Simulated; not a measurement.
# Ti2Cr3Si: from a guess to a relaxed structure

Where does this trial cell of Ti2Cr3Si go when cell and atoms are let free?

Computed with an electronic-structure code (DFT PBE, scalar-relativistic, plane waves, PAW, unless a step's input says otherwise).

3 further runs of the same task are left out: 2 that didn't finish, 1 set aside as unsound or not needed.

### Step 1. Starting point

Symmetry: P6/mmm, No. 191, hexagonal system. Conventional cell: a = 4.163 Å, b = 4.163 Å, c = 6.029 Å, α = 90.00°, β = 90.00°, γ = 120.00°. Ti (site symmetry 6mm) is surrounded by 1 Si at 1.91 Å. Cr (site symmetry mmm) has 4 Cr at 2.08 Å and 2 Si at 2.08 Å as nearest neighbours. Si (site symmetry 6/mmm) has 2 Ti at 1.91 Å and 6 Cr at 2.08 Å as nearest neighbours.

Coordinates:

```xyz
6
Lattice="4.1629 0.0000 0.0000 -2.0814 3.6051 0.0000 0.0000 0.0000 6.0289" Properties=species:S:1:pos:R:3 pbc="T T T"
Ti    0.0000    0.0000    1.1011
Ti    0.0000    0.0000    4.9278
Cr    2.0814    0.0000    3.0144
Cr   -1.0407    1.8026    3.0144
Cr    1.0407    1.8026    3.0144
Si    0.0000    0.0000    3.0144
```

A structure generator made this guess: random cell by space group and Wyckoff sites (P6/mmm, No. 191). Lengths come from tabulated atomic sizes and are only a guess.

### Step 2. The guess as it stands, on a coarse mesh

input.yaml reads:

```yaml
crystal:
  lattice:
    - [4.16285713, 0.0, 0.0]
    - [-2.08142856, 3.60514002, 0.0]
    - [0.0, 0.0, 6.02887168]
  atoms:
    - { symbol: Ti, position: [0.0, 0.0, 0.18263598] }
    - { symbol: Ti, position: [0.0, 0.0, 0.81736402] }
    - { symbol: Cr, position: [0.5, 0.0, 0.5], spin: 3.0 }
    - { symbol: Cr, position: [0.0, 0.5, 0.5], spin: 3.0 }
    - { symbol: Cr, position: [0.5, 0.5, 0.5], spin: 3.0 }
    - { symbol: Si, position: [0.0, 0.0, 0.5] }
basis:
  ecutwfc: 420
kpoints:
  mp_grid: { grid: [6, 6, 4] }
hamiltonian:
  xc: pbe
scf:
  occupations: { method: gaussian, width: 0.1 }
  lower_state_search: "off"
output:
  forces: true
  stress: true
  eigenvalues: true
  populations: true
magnetization:
  spin_polarized: true
```

On the command line:

```
dft run input.yaml --threads 1 --pin off --max-ram 2560MiB --backend cpu --events-out ev --progress --plain --runs-dir out
```

What it wrote, shortened:

```text
Warning: RAYON_NUM_THREADS=1 ignored (pool sized by the plan → 1); use --threads N
[...]
Pseudopotentials: kind: paw
Pseudopotential: Ti, paw, valence charge 12, recommended cutoff 420 eV (normal), Ti.paw
Pseudopotential: Cr, paw, valence charge 14, recommended cutoff 420 eV (normal), Cr.paw
Pseudopotential: Si, paw, valence charge 4, recommended cutoff 420 eV (normal), Si.paw
Functional definition: PBE
[...]
Crystal: 6 atoms, lattice volume = 90.479 Å³
Basis set: ecut = 420 eV, 1731 PW (Γ), exchange–correlation on 60×60×90 points (8 copies of the dense FFT grid, shifted against one another)
Bands: 48, of which v1, the nominal top of the filled ones, is band 35 counted from 1 (34 counted from 0)
Symmetry: 24 space group operations
Space group: P6/mmm (ITA 191), of the structure as read, at distance tolerance 4.5e-5 Å
[...]
WARN: the starting moments were not kept: the SCF closed with an absolute magnetisation of 9.1e-6 μB, where they sum to 9 μB in size (3 sites). That is at most 0.1 of that sum. Measured as dr2_m measures the in/out step, that magnetisation stands 1.1e-11 eV from none, at or under the [...]
--- Forces (eV/Å), atoms counted from 1 ---
  atom   1  Ti     0.00000000    -0.00000000    -8.37175277
  atom   2  Ti    -0.00000000     0.00000000     8.37175277
  atom   3  Cr     0.00000000     0.00000000     0.00000000
  atom   4  Cr     0.00000000     0.00000000    -0.00000000
  atom   5  Cr     0.00000000    -0.00000000     0.00000000
  atom   6  Si     0.00000000     0.00000000    -0.00000000
[...]
--- Stress (GPa, compression-positive) ---
       71.510329      -0.000000       0.000000
       -0.000000      71.510329       0.000000
        0.000000       0.000000      67.839778
  P = ⅓ Tr σ = 70.2868 GPa (702.868 kbar)
--- Band table (eV; the first three rows and the last of 42) ---
[...]
--- Löwdin populations: 6 sites ---
  site symbol       q [e]    m [muB]
     0     Ti     11.6568     0.0000
     1     Ti     11.6568     0.0000
     2     Cr     14.0399     0.0000
     3     Cr     14.0399     0.0000
     4     Cr     14.0399     0.0000
     5     Si      3.9421    -0.0000
  spilling = 0.008924 (of n_electrons = 70.000000)
```

Run time: 30 s. Hardware: 1 thread of Arm Neoverse V1, shared host; peak memory 0.46 GiB.

Site by site:

```
atom  Löwdin electrons
 Ti1             11.66
 Ti2             11.66
 Cr3             14.04
 Cr4             14.04
 Cr5             14.04
 Si6              3.94
```

The Löwdin counts miss 0.62 of the 70 electrons, which the atomic orbitals do not span, so they are no charges.

From the probe: pressure 70.3 GPa, largest force 8.37 eV/Å, gap on this mesh none (metal). A guess like this is first relaxed loosely on the coarse mesh.

(Continued in part 2 of 3.)
